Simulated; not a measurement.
# F on a two-dimensional sheet of AlO of the M2X2 type: a line through a two-coordinate scan, part 2 of 4

How does the energy of F on a two-dimensional sheet of AlO of the M2X2 type (4 atoms of substrate and one adsorbate in a 1 × 1 cell) vary with height of F5 above the plane of O3, at position of F5 along the long diagonal of the hexagonal surface cell, from above O3 = 4.54 Å?

DFT PBE+D3(BJ), scalar-relativistic, plane waves, PAW. The steps go on from the part before.

## 4. Point (4.54 Å, 0.97 Å)

input.yaml reads:

```yaml
crystal:
  lattice:
    - [2.9513112036, 0.0, 0.0]
    - [-1.4756556018, 2.5559104768, 0.0]
    - [0.0, 0.0, 20.9406266152]
  atoms:
    - { symbol: Al, position: [0.0, 0.0, 0.3473633785] }
    - { symbol: Al, position: [0.0, 0.0, 0.2228500557] }
    - { symbol: O, position: [0.3333333333, 0.6666666667, 0.3791971826] }
    - { symbol: O, position: [0.3333333333, 0.6666666667, 0.1910162515] }
    - { symbol: F, position: [1.2222222222, -0.2222222222, 0.4255186236], spin: 1.0 }
basis:
  ecutwfc: 420
kpoints:
  mp_grid: { grid: [9, 9, 1] }
hamiltonian:
  xc: pbe
  pseudopotentials: { kind: paw, paw: { folder: soft_1 } }
  dispersion: d3bj
scf:
  occupations: { method: gaussian, width: 0.05 }
output:
  forces: true
  eigenvalues: true
  populations: true
magnetization:
  spin_polarized: true
efield:
  axis: 3
  dipole_correction: true
  ramp_width: 0.04
```

Command:

```sh
$ dft run input.yaml --threads 1 --pin off --max-ram 3072MiB --backend cpu --events-out ev --progress --plain --runs-dir out
```

What it wrote:

```text
[... 69 lines left out ...]
SCF 1 converged in 37 iterations: F = -3010.998695 eV  dr2 = 1.04e-10
this state was not tested for a lower state beside it, because the mixer in use, unlike msr1, does not test its closes by its own steps (another_mixer; see scf.mixing.algorithm and scf.lower_state_search)
SCF converged after 37 iterations
Magnetization: 0.1127 μB (12.5564 up, 12.4436 down)
Absolute magnetization: 0.1141 μB (∫|ρ↑−ρ↓|, with the PAW one-centre terms)
Spin contamination: 0.0013 ħ² per cell (⟨S²⟩ above its minimum at these occupations)
Per-site moments (μB) at R_I (Å): [(0.00581698119288613, 0.7547504024556139), (0.001690340713934586, 0.7547504027703252), (0.008483990575951542, 0.46367301010251605), (0.0032091368542307382, 0.7547504027703252), (0.0028585320067593396, 0.46367301010251605)]
Free energy (F): -3010.998695 eV
Harris-Foulkes:  -3010.998695 eV  (|F-HF|=6.00e-11)
Internal energy: -3010.996870 eV  (E = F + TS)
E sigma→0 (E₀):  -3010.997782 eV
Entropy (-TS):   -0.001825 eV (-0.365 meV/atom)
Fermi energy:    1.693675 eV
Dipole field:    D = 0.086878 V/Å  (p = 0.075840 e·Å, saw-weighted, corrected)
Work function:   Φ+ = 1.8706 eV   Φ− = 3.6900 eV
Levels:          The Fermi level and band energies are counted from a zero that moves with the ramp; work functions are not
--- Per-component energies (eV) ---
  E_band       = -303.432366
  E_kinetic    = 603.244020
  E_local      = -13397.486712  (includes V_loc(G=0)·N_el)
  E_nonlocal   = 218.142777
  E_hartree    = 6393.896781
  E_xc         = -298.007223
  E_vxc        = -343.168042  (∫ρ·V_xc dr)
  E_paw        = -1473.297492  (= ΣΔE_a)
  E_vpaw       = -171.232006  (= ΣTr[D̂ρ^β])
  E_aug_tail   = 0.002312  (compensation charges beyond the density's cutoff)
  E_efield     = 0.003294  (sawtooth field / dipole correction)
  E_vefield    = -0.728155  (∫n·V_field dr)
  E_ewald      = 4943.188108
  E_disp       = -0.682736  (pairwise vdW)
  E_smearing   = -0.001825  (= −TS)
  E_closure    = 0.000000  (closes the sum)
  Σ components = -3010.998695   (vs F -3010.998695, Δ=0.00e0)
--- Forces (eV/Å), atoms counted from 1 ---
  atom   1  Al    -0.83735113     0.48344490    -6.87619578
  atom   2  Al    -0.04444969     0.02566304     0.62528550
  atom   3  O     12.44479417    -7.18500527   -19.73238890
  atom   4  O     -0.03143206     0.01814731     0.09388532
  atom   5  F    -11.53156450     6.65775187    25.88940898
  max |Σ_I F_I| component: 4.89e-6 eV/Å
--- Band table (eV; the first three rows and the last of 50) ---
  k-point 0 ↑: bands = ["-37.0763", "-21.6264", "-20.1954", "-15.1721", "-13.6572", "-13.2689", "-7.0358", "-6.1451", "-5.8385", "-4.1340", "-4.1302", "-3.1474", "0.6556", "1.6649", "2.8609", "3.9784", "4.9341", "5.3335"]
  k-point 1 ↑: bands = ["-37.0529", "-21.5935", "-20.1007", "-15.1972", "-13.7303", "-13.3925", "-6.9226", "-6.1429", "-5.9095", "-4.6611", "-4.2173", "-2.9331", "0.9714", "2.0362", "3.1907", "4.2825", "5.0952", "5.6294"]
  k-point 2 ↑: bands = ["-36.9930", "-21.5121", "-19.8494", "-15.2727", "-13.9606", "-13.6053", "-6.7719", "-6.4127", "-6.0555", "-5.2760", "-4.4217", "-2.4674", "1.8056", "2.8318", "4.0141", "5.0208", "5.2271", "6.0507"]
  k-point 24 ↓: bands = ["-36.8343", "-21.6345", "-19.3165", "-15.4609", "-14.3075", "-13.7997", "-7.7142", "-6.5688", "-5.6632", "-4.7684", "-4.2759", "-1.1764", "1.4310", "2.6220", "4.8376", "5.3690", "6.3860", "7.7778"]
--- Löwdin populations: 5 sites ---
  site symbol       q [e]    m [muB]
     0     Al      2.5456     0.0645
     1     Al      2.0239     0.0115
     2      O      6.3141     0.0167
     3      O      6.8134     0.0038
     4      F      7.0022     0.0049
  spilling = 0.012031 (of n_electrons = 25.000000)
```

Wall time 46 s (1 thread of Arm Neoverse V2, shared host); peak memory 0.39 GiB.

This gives work function 1.87 eV (top face), 3.69 eV (bottom face); dipole along +c 0.076 e·Å per cell.

## 5. Variant: ecutwfc 200 eV, ecutrho_ratio 12, xc rpbe

Changes to input.yaml since step 4:

```diff
@@ -12,3 +12,4 @@
 basis:
-  ecutwfc: 420
+  ecutwfc: "200 eV"
+  ecutrho_ratio: 12
 kpoints:
@@ -16,3 +17,3 @@
 hamiltonian:
-  xc: pbe
+  xc: rpbe
   pseudopotentials: { kind: paw, paw: { folder: soft_1 } }
@@ -24,3 +25,2 @@
   eigenvalues: true
-  populations: true
 magnetization:
```

Command:

```sh
$ dft run input.yaml --threads 1 --pin off --max-ram 3072MiB --backend cpu --events-out ev --progress --plain --runs-dir out
```

What it wrote, shortened:

```text
Warning: basis.ecutwfc = 200 eV is below the records' recommended 420 eV, and the density's cutoff is lower with it unless basis.ecutrho_ratio is high enough to keep the records' density cutoff: compare with a run at a higher cutoff
Warning: RAYON_NUM_THREADS=1 ignored (pool sized by the plan → 1); use --threads N
[...]
[... 4 set-up lines as earlier in the session ...]
Functional definition: RPBE
[...]
Crystal: 5 atoms, lattice volume = 157.961 Å³
[...]
WARN: efield: at this solve's end the planar-averaged density reaches 3.94e-5 e/Å³ inside the ramp window [0.7405, 0.8760] (bound 1e-5 e/Å³), and 2.86e-5 e/Å³ on another of its planes; the window's nearer edge stands 6.60 Å from this solve's nearest atom along the axis. Its work [...]
Vacuum region:   at the solve's end the planar-averaged density reaches 3.94e-5 e/Å³ inside the ramp window [0.7405, 0.8760] (bound 1e-5 e/Å³), and 2.86e-5 e/Å³ on another of its planes
[...]
--- Forces (eV/Å), atoms counted from 1 ---
  atom   1  Al    -0.91031422     0.52557016    -7.93482284
  atom   2  Al    -0.03842639     0.02218549     1.66183399
  atom   3  O      9.73516190    -5.62059834   -14.65235552
  atom   4  O     -0.05266345     0.03040526    -0.55047182
  atom   5  F     -8.73374682     5.04243108    21.47540429
[...]
--- Band table (eV; the first three rows and the last of 50) ---
  k-point 0 ↑: bands = ["-38.1731", "-22.7572", "-21.1612", "-15.7314", "-13.6511", "-13.4066", "-7.1561", "-6.2589", "-5.8572", "-4.0322", "-4.0289", "-3.1884", "0.5484", "1.4967", "2.8296", "3.8517", "4.8251", "5.0806"]
[...]
```

Run time: 11 s. Hardware: 1 thread of Arm Neoverse V2, shared host; peak memory 0.41 GiB.

| run | ending | energy change | gap (eV) | abs. moment (μB) | force (eV/Å) | cycles | time |
| --- | --- | --- | --- | --- | --- | --- | --- |
| step 4 | converged | - | 0.00 | 0.11 | 29.11 | 37 | 46 s |
| variant | converged | not comparable | 0.00 | 0.10 | 23.73 | 17 | 11 s |

A change of functional puts the total energy on another scale; the largest force goes from 29.11 to 23.73 eV/Å. The cutoff and numerical grids changed too. The cutoff is under what these potentials recommend, as the log warns, so basis error is mixed in. Cost: 17 SCF cycles against 37, 11 s against 46 s.

## 6. Point (4.54 Å, 1.39 Å)

Changes to input.yaml since step 4:

```diff
@@ -10,3 +10,3 @@
     - { symbol: O, position: [0.3333333333, 0.6666666667, 0.1910162515] }
-    - { symbol: F, position: [1.2222222222, -0.2222222222, 0.4255186236], spin: 1.0 }
+    - { symbol: F, position: [1.2222222222, -0.2222222222, 0.44557533], spin: 1.0 }
 basis:
```

Command:

```sh
$ dft run input.yaml --threads 1 --pin off --max-ram 3072MiB --backend cpu --events-out ev --progress --plain --runs-dir out
```

What it wrote:

```text
Warning: RAYON_NUM_THREADS=1 ignored (pool sized by the plan → 1); use --threads N
[... 10 set-up lines as earlier in the session ...]
Crystal: 5 atoms, lattice volume = 157.961 Å³
Basis set: ecut = 420 eV, 3021 PW (Γ), exchange–correlation on 40×40×288 points (8 copies of the dense FFT grid, shifted against one another)
Bands: 18, of which v1, the nominal top of the filled ones, is band 13 counted from 1 (12 counted from 0)
[... 1 set-up line as earlier in the session ...]
k-points: 25 of 81 (time reversal used)
[... 8 set-up lines as earlier in the session ...]
Starting moments: Σ|m| = 1 μB on 1 of 5 sites
[... 2 set-up lines as earlier in the session ...]
SCF iter   1: F=—  HF=-3020.319753 eV  |F-HF|=—  |Δ(HF+E_count)|=         —  Δρ=5.06e-2 (↑4.56e-2 ↓5.06e-2)  dr2=1.11e1  dr2_m=6.30e-1  M=0.901 μB ∫|m|=0.944 μB  β_m=0.30  ethr=3.10e-3  p=0.000 e·Å  D=9.47e-7 V/Å  ΔV_dip=-0.00 eV  dr2_dipole=1.67e-1  V_vac-E_F(+/−)=7.46/7.46 eV  ⟨swp⟩=9.7  Hψ=6577  notcnv=0
efield: sawtooth ramp at fractional position 0.7983 (placed from the atoms, in the widest stretch of the axis that holds none; the zero of the levels goes with the place), width 0.0400; the density the first Hamiltonian is built on has a dipole p = 0.000 e·Å; the dipole correction subtracts the counter field D = 9.47e-7 V/Å, which shifts the + side's vacuum level by -0.00 eV against the − side's; the planar-averaged density in the ramp window peaks in size at 1.3e-6 e/Å³
preconditioner: auto → none  [insulator: Δε(μ)=0.141 eV  Ē_g=11.788 eV  σ=0.050 eV  W_gap=0.50  n_scr=12 (ndim 8)  ℏωp=12.9 eV  f_vac=0.599  D(μ)=0.56/eV (n_scr^D=4)  ε∞_Penn≈2.2]
SCF iter   2: F=—  HF=-3018.773512 eV  |F-HF|=—  |Δ(HF+E_count)|=    1.55e0  Δρ=4.79e-2 (↑4.79e-2 ↓2.64e-2)  dr2=1.45e1  dr2_m=6.75e-1  M=0.133 μB ∫|m|=0.273 μB  β_m=0.30  ethr=3.10e-3  p=-0.162 e·Å  D=-1.86e-1 V/Å  ΔV_dip=3.89 eV  dr2_dipole=2.94e0  V_vac-E_F(+/−)=8.27/4.38 eV  ⟨swp⟩=3.5  Hψ=2684  notcnv=0  defer=69  κ⁻¹=1.0e0(r=1)
SCF iter   3: F=—  HF=-3018.654844 eV  |F-HF|=—  |Δ(HF+E_count)|=   1.19e-1  Δρ=3.08e-2 (↑2.14e-2 ↓3.08e-2)  dr2=1.02e1  dr2_m=2.71e-1  M=0.785 μB ∫|m|=0.814 μB  β_m=0.30  ethr=3.10e-3  p=0.117 e·Å  D=1.35e-1 V/Å  ΔV_dip=-2.82 eV  dr2_dipole=3.08e0  V_vac-E_F(+/−)=5.49/8.31 eV  ⟨swp⟩=3.4  Hψ=2190  notcnv=0  defer=59  κ⁻¹=6.6e-2(r=2)
SCF iter   4: F=—  HF=-3017.720006 eV  |F-HF|=—  |Δ(HF+E_count)|=   9.35e-1  Δρ=1.57e-2 (↑9.26e-3 ↓1.57e-2)  dr2=3.79e-1  dr2_m=1.13e-1  M=0.801 μB ∫|m|=0.831 μB  β_m=0.30  ethr=3.10e-3  p=-0.072 e·Å  D=-8.28e-2 V/Å  ΔV_dip=1.73 eV  dr2_dipole=2.52e-2  V_vac-E_F(+/−)=6.76/5.02 eV  ⟨swp⟩=3.2  Hψ=1855  notcnv=0  defer=59  κ⁻¹=2.6e-3(r=3)
SCF iter   5: F=—  HF=-3017.681261 eV  |F-HF|=—  |Δ(HF+E_count)|=   3.87e-2  Δρ=9.69e-3 (↑6.72e-3 ↓9.69e-3)  dr2=7.77e-2  dr2_m=5.84e-2  M=0.800 μB ∫|m|=0.831 μB  β_m=1.00  ethr=1.52e-3  p=-0.112 e·Å  D=-1.29e-1 V/Å  ΔV_dip=2.69 eV  dr2_dipole=3.40e-5  V_vac-E_F(+/−)=7.06/4.37 eV  ⟨swp⟩=2.4  Hψ=1565  notcnv=0  defer=63  κ⁻¹=1.2e-3(r=4)
SCF iter   6: F=—  HF=-3017.694283 eV  |F-HF|=—  |Δ(HF+E_count)|=   1.30e-2  Δρ=3.15e-3 (↑2.21e-3 ↓3.15e-3)  dr2=1.62e-2  dr2_m=2.57e-3  M=0.836 μB ∫|m|=0.874 μB  β_m=1.00  ethr=3.11e-4  p=-0.126 e·Å  D=-1.45e-1 V/Å  ΔV_dip=3.03 eV  dr2_dipole=1.26e-3  V_vac-E_F(+/−)=7.19/4.16 eV  ⟨swp⟩=3.1  Hψ=1690  notcnv=0  defer=63  κ⁻¹=1.7e-4(r=5)
SCF iter   7: F=—  HF=-3017.699570 eV  |F-HF|=—  |Δ(HF+E_count)|=   5.29e-3  Δρ=1.75e-3 (↑1.75e-3 ↓1.25e-3)  dr2=4.97e-3  dr2_m=2.55e-3  M=0.891 μB ∫|m|=0.929 μB  β_m=1.00  ethr=6.49e-5  p=-0.120 e·Å  D=-1.37e-1 V/Å  ΔV_dip=2.87 eV  dr2_dipole=9.06e-4  V_vac-E_F(+/−)=7.21/4.34 eV  ⟨swp⟩=3.0  Hψ=1740  notcnv=0  defer=64  κ⁻¹=1.8e-5(r=6)
SCF iter   8: F=—  HF=-3017.703593 eV  |F-HF|=—  |Δ(HF+E_count)|=   4.02e-3  Δρ=5.97e-4 (↑5.97e-4 ↓4.25e-4)  dr2=4.76e-4  dr2_m=2.00e-4  M=0.899 μB ∫|m|=0.939 μB  β_m=1.00  ethr=1.99e-5  p=-0.124 e·Å  D=-1.42e-1 V/Å  ΔV_dip=2.97 eV  dr2_dipole=4.45e-5  V_vac-E_F(+/−)=7.25/4.28 eV  ⟨swp⟩=2.4  Hψ=1516  notcnv=0  defer=63  κ⁻¹=1.1e-6(r=7)
SCF iter   9: F=—  HF=-3017.706974 eV  |F-HF|=—  |Δ(HF+E_count)|=   3.38e-3  Δρ=1.99e-4 (↑1.03e-4 ↓1.99e-4)  dr2=1.53e-4  dr2_m=1.81e-5  M=0.900 μB ∫|m|=0.940 μB  β_m=1.20  ethr=1.90e-6  p=-0.125 e·Å  D=-1.43e-1 V/Å  ΔV_dip=2.99 eV  dr2_dipole=3.24e-5  V_vac-E_F(+/−)=7.25/4.26 eV  ⟨swp⟩=2.2  Hψ=1497  notcnv=0  defer=63
Mixer restart at iter 9: flushing history
spin-set hold released at iteration 9 (site moments contracting): the magnetisation degrees of freedom join the quasi-Newton model from the next iteration; the mixer history was flushed
SCF iter  10: F=—  HF=-3017.709123 eV  |F-HF|=—  |Δ(HF+E_count)|=   2.15e-3  Δρ=3.32e-4 (↑3.32e-4 ↓1.00e-4)  dr2=6.85e-4  dr2_m=2.47e-5  M=0.901 μB ∫|m|=0.941 μB  β_m=1.20  ethr=6.12e-7  p=-0.122 e·Å  D=-1.40e-1 V/Å  ΔV_dip=2.94 eV  dr2_dipole=1.82e-4  V_vac-E_F(+/−)=7.25/4.31 eV  ⟨swp⟩=2.1  Hψ=1541  notcnv=0  defer=63  κ⁻¹=1.0e0(r=1)
density mixer auto → broyden: gapped, with few screened modes (density of states about μ 0.55 of a free-electron gas's, 12 screened modes)
SCF iter  11: F=—  HF=-3017.709419 eV  |F-HF|=—  |Δ(HF+E_count)|=   2.97e-4  Δρ=1.12e-4 (↑1.12e-4 ↓8.75e-5)  dr2=1.55e-5  dr2_m=4.57e-6  M=0.901 μB ∫|m|=0.941 μB  β_m=1.20  ethr=6.12e-7  p=-0.124 e·Å  D=-1.42e-1 V/Å  ΔV_dip=2.98 eV  dr2_dipole=9.52e-8  V_vac-E_F(+/−)=7.26/4.28 eV  ⟨swp⟩=2.5  Hψ=1283  notcnv=0  defer=63  κ⁻¹=2.5e-3(r=2)
SCF iter  12: F=—  HF=-3017.710682 eV  |F-HF|=—  |Δ(HF+E_count)|=   1.26e-3  Δρ=7.68e-5 (↑7.68e-5 ↓6.06e-5)  dr2=8.81e-6  dr2_m=1.12e-6  M=0.901 μB ∫|m|=0.942 μB  β_m=1.20  ethr=6.21e-8  p=-0.124 e·Å  D=-1.42e-1 V/Å  ΔV_dip=2.98 eV  dr2_dipole=2.46e-7  V_vac-E_F(+/−)=7.26/4.29 eV  ⟨swp⟩=3.0  Hψ=1751  notcnv=0  defer=63  κ⁻¹=1.1e-3(r=3)
SCF iter  13: F=—  HF=-3017.711468 eV  |F-HF|=—  |Δ(HF+E_count)|=   7.86e-4  Δρ=3.42e-5 (↑3.42e-5 ↓3.24e-5)  dr2=1.81e-6  dr2_m=1.54e-7  M=0.901 μB ∫|m|=0.942 μB  β_m=1.20  ethr=3.53e-8  p=-0.124 e·Å  D=-1.42e-1 V/Å  ΔV_dip=2.98 eV  dr2_dipole=2.02e-9  V_vac-E_F(+/−)=7.27/4.29 eV  ⟨swp⟩=3.0  Hψ=1986  notcnv=0  defer=63  κ⁻¹=2.5e-4(r=4)
SCF iter  14: F=—  HF=-3017.711525 eV  |F-HF|=—  |Δ(HF+E_count)|=   5.72e-5  Δρ=9.70e-6 (↑9.70e-6 ↓9.03e-6)  dr2=1.80e-7  dr2_m=1.40e-8  M=0.901 μB ∫|m|=0.942 μB  β_m=1.20  ethr=7.25e-9  p=-0.124 e·Å  D=-1.42e-1 V/Å  ΔV_dip=2.97 eV  dr2_dipole=4.83e-9  V_vac-E_F(+/−)=7.27/4.29 eV  ⟨swp⟩=3.0  Hψ=1985  notcnv=0  defer=63  κ⁻¹=8.2e-5(r=5)
SCF iter  15: F=—  HF=-3017.711532 eV  |F-HF|=—  |Δ(HF+E_count)|=   6.58e-6  Δρ=4.54e-6 (↑4.54e-6 ↓3.26e-6)  dr2=3.89e-8  dr2_m=8.23e-9  M=0.901 μB ∫|m|=0.942 μB  β_m=1.20  ethr=4.00e-10  p=-0.124 e·Å  D=-1.42e-1 V/Å  ΔV_dip=2.97 eV  dr2_dipole=1.93e-9  V_vac-E_F(+/−)=7.27/4.29 eV  ⟨swp⟩=14.6  Hψ=5913  notcnv=0  κ⁻¹=1.9e-5(r=6)
SCF iter  16: F=—  HF=-3017.711536 eV  |F-HF|=—  |Δ(HF+E_count)|=   4.72e-6  Δρ=1.93e-6 (↑1.93e-6 ↓1.73e-6)  dr2=8.88e-9  dr2_m=1.09e-9  M=0.901 μB ∫|m|=0.942 μB  β_m=1.20  ethr=1.56e-10  p=-0.124 e·Å  D=-1.42e-1 V/Å  ΔV_dip=2.97 eV  dr2_dipole=2.53e-10  V_vac-E_F(+/−)=7.27/4.29 eV  ⟨swp⟩=7.9  Hψ=4597  notcnv=0  κ⁻¹=2.0e-6(r=7)
SCF iter  17: F=-3017.711537 eV  HF=-3017.711537 eV  |F-HF|=1.63e-8  |Δ(HF+E_count)|=   7.18e-7  Δρ=4.25e-7 (↑4.25e-7 ↓3.91e-7)  dr2=7.01e-10  dr2_m=6.03e-11  M=0.901 μB ∫|m|=0.942 μB  ethr=3.55e-11  p=-0.124 e·Å  D=-1.42e-1 V/Å  ΔV_dip=2.97 eV  dr2_dipole=7.98e-11  V_vac-E_F(+/−)=7.27/4.29 eV  ⟨swp⟩=6.9  Hψ=4115  notcnv=0
SCF 1 converged in 17 iterations: F = -3017.711537 eV  dr2 = 7.01e-10
this state was not tested for a lower state beside it, because the mixer in use, unlike msr1, does not test its closes by its own steps (another_mixer; see scf.mixing.algorithm and scf.lower_state_search)
SCF converged after 17 iterations
Magnetization: 0.9012 μB (12.9506 up, 12.0494 down)
Absolute magnetization: 0.9432 μB (∫|ρ↑−ρ↓|, with the PAW one-centre terms)
Spin contamination: 0.0074 ħ² per cell (⟨S²⟩ above its minimum at these occupations)
Per-site moments (μB) at R_I (Å): [(0.00747862756108409, 0.7547504024556139), (0.010321260330305785, 0.7547504027703252), (0.19513020721402075, 0.6193961053034298), (0.01926995579450478, 0.7547504027703252), (0.3889168615906163, 0.6193961053034298)]
Free energy (F): -3017.711537 eV
Harris-Foulkes:  -3017.711537 eV  (|F-HF|=1.63e-8)
Internal energy: -3017.709126 eV  (E = F + TS)
E sigma→0 (E₀):  -3017.710332 eV
Entropy (-TS):   -0.002411 eV (-0.482 meV/atom)
Fermi energy:    -1.105322 eV
Dipole field:    D = -0.142019 V/Å  (p = -0.123975 e·Å, saw-weighted, corrected)
Work function:   Φ+ = 7.2670 eV   Φ− = 4.2931 eV
Levels:          The Fermi level and band energies are counted from a zero that moves with the ramp; work functions are not
--- Per-component energies (eV) ---
  E_band       = -269.819335
  E_kinetic    = 589.870086
  E_local      = -12463.497839  (includes V_loc(G=0)·N_el)
  E_nonlocal   = 213.101911
  E_hartree    = 5949.355849
  E_xc         = -297.312055
  E_vxc        = -342.109252  (∫ρ·V_xc dr)
  E_paw        = -1469.617479  (= ΣΔE_a)
  E_vpaw       = -166.789413  (= ΣTr[D̂ρ^β])
  E_aug_tail   = 0.002269  (compensation charges beyond the density's cutoff)
  E_efield     = 0.008803  (sawtooth field / dipole correction)
  E_vefield    = 0.890626  (∫n·V_field dr)
  E_ewald      = 4461.050016
  E_disp       = -0.670687  (pairwise vdW)
  E_smearing   = -0.002411  (= −TS)
  E_closure    = 0.000000  (closes the sum)
  Σ components = -3017.711537   (vs F -3017.711537, Δ=0.00e0)
--- Forces (eV/Å), atoms counted from 1 ---
  atom   1  Al     0.12764166    -0.07369395    -0.59791061
  atom   2  Al    -0.00381416     0.00220211     0.08824406
  atom   3  O      3.17595381    -1.83363779    -7.92073136
  atom   4  O     -0.00549670     0.00317352     0.01079896
  atom   5  F     -3.29428501     1.90195634     8.41960456
  max |Σ_I F_I| component: 5.61e-6 eV/Å
--- Band table (eV; the first three rows and the last of 50) ---
  k-point 0 ↑: bands = ["-27.0100", "-22.4018", "-21.9893", "-10.9589", "-8.7167", "-8.0129", "-7.9400", "-6.3302", "-6.3290", "-5.2216", "-4.7137", "-4.1935", "-1.4686", "0.2943", "2.2860", "3.2283", "4.4721", "5.7074"]
  k-point 1 ↑: bands = ["-26.9591", "-22.3067", "-21.9340", "-10.8999", "-8.7496", "-8.3513", "-7.9798", "-6.8608", "-6.4143", "-5.0971", "-4.6494", "-4.2886", "-1.3381", "0.7419", "2.6388", "3.5643", "4.7144", "5.9202"]
  k-point 2 ↑: bands = ["-26.8279", "-22.0546", "-21.7880", "-10.7921", "-9.4965", "-8.5324", "-8.2062", "-7.4828", "-6.6190", "-5.0591", "-4.6315", "-4.2651", "-1.1641", "1.7081", "3.2130", "3.9945", "4.9184", "5.4119"]
  k-point 24 ↓: bands = ["-25.7303", "-21.4887", "-21.0754", "-11.0933", "-9.8705", "-9.2544", "-8.4201", "-6.9454", "-6.4479", "-5.1168", "-3.9211", "-2.8916", "-0.6727", "0.6820", "2.7890", "5.1294", "5.5786", "6.6516"]
--- Löwdin populations: 5 sites ---
  site symbol       q [e]    m [muB]
     0     Al      2.1398     0.0333
     1     Al      2.0668     0.0798
     2      O      6.5337     0.2884
     3      O      6.8131     0.0224
     4      F      7.2219     0.4511
  spilling = 0.008988 (of n_electrons = 25.000000)
```

Run time: 27 s. Hardware: 1 thread of Arm Neoverse V2, shared host; peak memory 0.4 GiB.

From the log: work function 7.27 eV (top face), 4.29 eV (bottom face); dipole along +c -0.124 e·Å per cell.

## 7. Grid point (4.54 Å, 1.79 Å)

Changes to input.yaml since step 6:

```diff
@@ -10,3 +10,3 @@
     - { symbol: O, position: [0.3333333333, 0.6666666667, 0.1910162515] }
-    - { symbol: F, position: [1.2222222222, -0.2222222222, 0.44557533], spin: 1.0 }
+    - { symbol: F, position: [1.2222222222, -0.2222222222, 0.4646769552], spin: 1.0 }
 basis:
```

Command:

```sh
$ dft run input.yaml --threads 1 --pin off --max-ram 3072MiB --backend cpu --events-out ev --progress --plain --runs-dir out
```

What it wrote, shortened:

```text
[...]
SCF converged after 15 iterations
Magnetization: 1.0000 μB (13.0000 up, 12.0000 down)
Absolute magnetization: 1.0563 μB (∫|ρ↑−ρ↓|, with the PAW one-centre terms)
Spin contamination: 0.0023 ħ² per cell (⟨S²⟩ above its minimum at these occupations)
[...]
  k-point 0 ↑: bands = ["-24.1834", "-23.1944", "-22.4289", "-10.2469", "-8.4564", "-7.1259", "-7.1239", "-6.9951", "-6.9206", "-5.7718", "-3.5791", "-3.5165", "-3.2814", "-0.3382", "1.8553", "2.6669", "3.9175", "5.7290"]
[...]
--- Löwdin populations: 5 sites ---
  site symbol       q [e]    m [muB]
     0     Al      2.0932     0.0020
     1     Al      2.0777     0.0448
     2      O      6.6543     0.1935
     3      O      6.8131     0.0152
     4      F      7.1632     0.7362
  spilling = 0.007937 (of n_electrons = 25.000000)
```

Wall time 29 s (1 thread of Arm Neoverse V2, shared host); peak memory 0.39 GiB.

From the log: gap on the mesh 0.44 eV (a mesh can miss band crossings, so it may be none); dipole along +c -0.194 e·Å per cell.

(Continued in part 3 of 4.)
